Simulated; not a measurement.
# Cs3Al2: further runs on a relaxed guess, part 2 of 2

Aim: for this structure of Cs3Al2, compute bands, density of states and charges.

DFT PBE, scalar-relativistic, plane waves, PAW. The steps go on from the part before.

### Step 3. Changed: accuracy high, ecutwfc left out

The input, input.yaml:

```yaml
crystal:
  lattice:
    - [7.212520576, 0.0, 0.0]
    - [0.0, 7.212520576, 0.0]
    - [0.0, 0.0, 7.212520576]
  atoms:
    - { symbol: Cs, position: [0.5, 0.0, 0.0] }
    - { symbol: Cs, position: [0.0, 0.5, 0.0] }
    - { symbol: Cs, position: [0.0, 0.0, 0.5] }
    - { symbol: Al, position: [0.0, 0.0, 0.0] }
    - { symbol: Al, position: [0.5, 0.5, 0.5] }
kpoints:
  mp_grid: { grid: [6, 6, 6] }
hamiltonian:
  xc: pbe
scf:
  occupations: { method: gaussian, width: 0.1 }
output:
  forces: true
  eigenvalues: true
  stress: true
accuracy: high
```

Run with:

```bash
$ dft run input.yaml --threads 1 --pin off --max-ram 2048MiB --backend cpu --events-out ev --progress --plain --runs-dir out
```

Standard output:

```text
Warning: RAYON_NUM_THREADS=1 ignored (pool sized by the plan → 1); use --threads N
Engine: dft, aarch64-unknown-linux-gnu
Pseudopotentials: kind: paw
Pseudopotential: Cs, paw, valence charge 9, recommended cutoff 420 eV (normal), Cs.paw
Pseudopotential: Al, paw, valence charge 3, recommended cutoff 420 eV (normal), Al.paw
Functional definition: PBE
  parameter kappa = 0.804
  parameter beta = 0.06672455060314922
  exchange = pbe_x(kappa = kappa, mu = beta*pi^2/3)
  correlation = pbe_c(beta = beta)
Crystal: 5 atoms, lattice volume = 375.199 Å³
Basis set: ecut = 420 eV, 7249 PW (Γ), exchange–correlation on 120×120×120 points (8 copies of the dense FFT grid, shifted against one another)
Bands: 22, of which v1, the nominal top of the filled ones, is band 17 counted from 1 (16 counted from 0)
Symmetry: 48 space group operations
Space group: Pm-3m (ITA 221), of the structure as read, at distance tolerance 7.2e-5 Å
k-points: 20 of 216
Non-local potential: Cs, projectors of the file, l = 0: 3, l = 1: 2, l = 2: 2, l = 3: 2
Non-local potential: Al, projectors of the file, l = 0: 2, l = 1: 2, l = 2: 1
PAW form: soft (Blöchl's): semilocal exchange-correlation on the pseudo side does not see the compensation charge
PAW one-centre angular grid: Cs, 194 points (default); XC on 64 Gauss nodes
PAW one-centre angular grid: Al, 110 points (default); XC on 64 Gauss nodes
Initial density: superposition of atomic densities (neutral atoms: chi_scale 0, normalization atom), corrected by the library's trained network
Initial wavefunctions: pseudopotential atomic-orbital guess
Functional: x = pbe(κ = 0.804, μ = 0.2195149727645171), c = pbe(β = 0.06672455060314922)
SCF iter   1: F=—  HF=-18102.887726 eV  |F-HF|=—  |Δ(HF+E_count)|=         —  Δρ=7.99e-2  dr2=7.84e1  ethr=1.77e-3  ⟨swp⟩=7.8  Hψ=2581  notcnv=0
preconditioner: auto → LDOS  [insulator: Δε(μ)=0.121 eV  Ē_g=7.324 eV  σ=0.100 eV  W_gap=0.60  n_scr=32 (ndim 8)  ℏωp=10.0 eV  f_vac=0.147  D(μ)=4.59/eV (n_scr^D=18)  ε∞_Penn≈2.8  β→1.0]
SCF iter   2: F=—  HF=-18103.553360 eV  |F-HF|=—  |Δ(HF+E_count)|=   6.66e-1  Δρ=5.97e-2  dr2=9.23e1  ethr=1.77e-3  ⟨swp⟩=6.8  Hψ=1560  notcnv=0  defer=20
SCF iter   3: F=—  HF=-18087.482809 eV  |F-HF|=—  |Δ(HF+E_count)|=    1.61e1  Δρ=3.06e-2  dr2=1.70e1  ethr=1.77e-3  ⟨swp⟩=5.0  Hψ=1324  notcnv=0  defer=20
SCF iter   4: F=—  HF=-18087.443953 eV  |F-HF|=—  |Δ(HF+E_count)|=   3.89e-2  Δρ=2.71e-2  dr2=2.46e1  ethr=1.77e-3  ⟨swp⟩=5.5  Hψ=1345  notcnv=0  defer=4
SCF iter   5: F=—  HF=-18086.088690 eV  |F-HF|=—  |Δ(HF+E_count)|=    1.36e0  Δρ=2.14e-2  dr2=1.62e1  ethr=1.77e-3  ⟨swp⟩=4.3  Hψ=1188  notcnv=0  defer=20
SCF iter   6: F=—  HF=-18083.928138 eV  |F-HF|=—  |Δ(HF+E_count)|=    2.16e0  Δρ=1.11e-2  dr2=4.02e0  ethr=1.77e-3  ⟨swp⟩=3.2  Hψ=861  notcnv=0  defer=19
SCF iter   7: F=—  HF=-18083.914993 eV  |F-HF|=—  |Δ(HF+E_count)|=   1.31e-2  Δρ=1.08e-2  dr2=4.56e0  ethr=1.77e-3  ⟨swp⟩=4.5  Hψ=970  notcnv=0  defer=2
SCF iter   8: F=—  HF=-18083.602421 eV  |F-HF|=—  |Δ(HF+E_count)|=   3.13e-1  Δρ=9.58e-4  dr2=1.92e-2  ethr=1.77e-3  ⟨swp⟩=2.6  Hψ=632  notcnv=0  defer=4
SCF iter   9: F=—  HF=-18083.602836 eV  |F-HF|=—  |Δ(HF+E_count)|=   4.15e-4  Δρ=9.30e-4  dr2=2.85e-2  ethr=5.83e-5  ⟨swp⟩=2.4  Hψ=662  notcnv=0  defer=4
SCF iter  10: F=—  HF=-18083.601335 eV  |F-HF|=—  |Δ(HF+E_count)|=   1.50e-3  Δρ=3.36e-4  dr2=2.87e-3  ethr=5.83e-5  ⟨swp⟩=1.0  Hψ=436  notcnv=0  defer=4
SCF iter  11: F=—  HF=-18083.601174 eV  |F-HF|=—  |Δ(HF+E_count)|=   1.61e-4  Δρ=1.71e-4  dr2=8.86e-4  ethr=8.70e-6  ⟨swp⟩=1.1  Hψ=438  notcnv=0  defer=4
SCF iter  12: F=—  HF=-18083.601125 eV  |F-HF|=—  |Δ(HF+E_count)|=   4.85e-5  Δρ=8.01e-5  dr2=2.39e-4  ethr=2.69e-6  ⟨swp⟩=1.9  Hψ=479  notcnv=0  defer=4
SCF iter  13: F=—  HF=-18083.601109 eV  |F-HF|=—  |Δ(HF+E_count)|=   1.64e-5  Δρ=2.52e-5  dr2=2.26e-5  ethr=7.24e-7  ⟨swp⟩=1.1  Hψ=437  notcnv=0  defer=4
SCF iter  14: F=—  HF=-18083.600984 eV  |F-HF|=—  |Δ(HF+E_count)|=   1.25e-4  Δρ=7.81e-6  dr2=1.91e-6  ethr=6.83e-8  ⟨swp⟩=1.5  Hψ=481  notcnv=0  defer=4
SCF iter  15: F=—  HF=-18083.600984 eV  |F-HF|=—  |Δ(HF+E_count)|=   1.73e-7  Δρ=2.28e-6  dr2=1.02e-7  ethr=5.78e-9  ⟨swp⟩=1.9  Hψ=603  notcnv=0  defer=4
iter 16 met the thresholds in force, and the SCF goes on for the forces or the stress (scf.convergence.dr2_threshold)
SCF iter  16: F=-18083.600983 eV  HF=-18083.600983 eV  |F-HF|=9.46e-11  |Δ(HF+E_count)|=   2.00e-8  Δρ=3.71e-7  dr2=1.14e-9  ethr=3.03e-10  ⟨swp⟩=12.2  Hψ=2355  notcnv=0
SCF iter  17: F=-18083.600983 eV  HF=-18083.600983 eV  |F-HF|=2.18e-11  |Δ(HF+E_count)|=  4.29e-10  Δρ=6.47e-8  dr2=3.41e-11  ethr=1.00e-12  ⟨swp⟩=3.7  Hψ=1822  notcnv=0
SCF 1 converged in 17 iterations: F = -18083.600983 eV  dr2 = 3.41e-11
SCF converged after 17 iterations
Free energy (F): -18083.600983 eV
Harris-Foulkes:  -18083.600983 eV  (|F-HF|=2.18e-11)
Internal energy: -18083.555163 eV  (E = F + TS)
E sigma→0 (E₀):  -18083.578073 eV
Entropy (-TS):   -0.045821 eV (-9.164 meV/atom)
Fermi energy:    2.235082 eV
--- Per-component energies (eV) ---
  E_band       = -262.899382
  E_kinetic    = 459.411808
  E_local      = -1224.762684  (includes V_loc(G=0)·N_el)
  E_nonlocal   = 113.923471
  E_hartree    = 441.153912
  E_xc         = -592.773974
  E_vxc        = -424.324302  (∫ρ·V_xc dr)
  E_paw        = -16134.544271  (= ΣΔE_a)
  E_vpaw       = -69.455446  (= ΣTr[D̂ρ^β])
  E_aug_tail   = -0.000008  (compensation charges beyond the density's cutoff)
  E_ewald      = -1145.963418
  E_smearing   = -0.045821  (= −TS)
  E_closure    = 0.000000  (closes the sum)
  Σ components = -18083.600983   (vs F -18083.600983, Δ=0.00e0)
--- Forces (eV/Å), atoms counted from 1 ---
  atom   1  Cs     0.00000000    -0.00000000    -0.00000000
  atom   2  Cs     0.00000000     0.00000000     0.00000000
  atom   3  Cs     0.00000000     0.00000000     0.00000000
  atom   4  Al    -0.00000000     0.00000000    -0.00000000
  atom   5  Al     0.00000000     0.00000000     0.00000000
  max |Σ_I F_I| component: 1.18e-29 eV/Å
--- Stress (GPa, compression-positive) ---
        0.003716       0.000000       0.000000
        0.000000       0.003716       0.000000
        0.000000       0.000000       0.003716
  P = ⅓ Tr σ = 0.0037 GPa (0.037 kbar)
--- Band table (eV; the first three rows and the last of 20) ---
  k-point 0: bands = ["-20.8374", "-20.8198", "-20.8198", "-7.7972", "-7.7972", "-7.7972", "-7.6566", "-7.6566", "-7.6566", "-7.5959", "-7.5959", "-7.5959", "-2.5743", "-2.2038", "2.4513", "2.4513", "2.4513", "2.9637", "3.2285", "3.2285", "3.2285", "3.5153"]
  k-point 1: bands = ["-20.8364", "-20.8208", "-20.8198", "-7.7899", "-7.7899", "-7.7889", "-7.6590", "-7.6590", "-7.6574", "-7.6143", "-7.6011", "-7.6011", "-2.5008", "-2.1924", "2.1546", "2.4419", "2.4419", "2.6135", "3.0507", "3.0507", "3.4568", "3.6313"]
  k-point 2: bands = ["-20.8337", "-20.8235", "-20.8198", "-7.7726", "-7.7726", "-7.7640", "-7.6670", "-7.6670", "-7.6591", "-7.6590", "-7.6112", "-7.6112", "-2.3361", "-2.1759", "1.8212", "2.0572", "2.4246", "2.4246", "2.8484", "2.8484", "3.7436", "3.9413"]
  k-point 19: bands = ["-20.8255", "-20.8255", "-20.8255", "-7.9848", "-7.7541", "-7.7541", "-7.7541", "-7.5969", "-7.5969", "-7.5969", "-7.5965", "-7.5965", "-2.1783", "-1.5689", "1.4802", "1.4802", "1.4802", "2.2365", "2.2365", "2.2365", "4.4849", "4.4849"]
```

It took 21 s on 1 thread of Arm Neoverse V2, shared host; peak memory 0.59 GiB.

| run | ending | energy change | pressure (GPa) | gap (eV) | force (eV/Å) | cycles | time |
| --- | --- | --- | --- | --- | --- | --- | --- |
| step 2 | converged | 0 | 0.0 | 0.00 | 0.00 | 16 | 86 s |
| variant | converged | 0.0 meV/atom | 0.0 | 0.00 | 0.00 | 17 | 21 s |

The changed input (accuracy level) leaves the energy the same to the digits printed.

### Step 4. Summary of results

This closing draws on all 2 parts.

| quantity | value |
| --- | --- |
| gap | none (metal) |
| states at the Fermi level | 7.74 per eV per cell |
| Bader charges | Cs +0.52, Al -0.83 to -0.72 e |

**Reading.** It comes out metallic. Of the projected weight within 0.25 eV of the Fermi level, the largest part is Al 3p (93 %). Bader charges reach 0.8 e, so charge transfer in this metal is moderate.
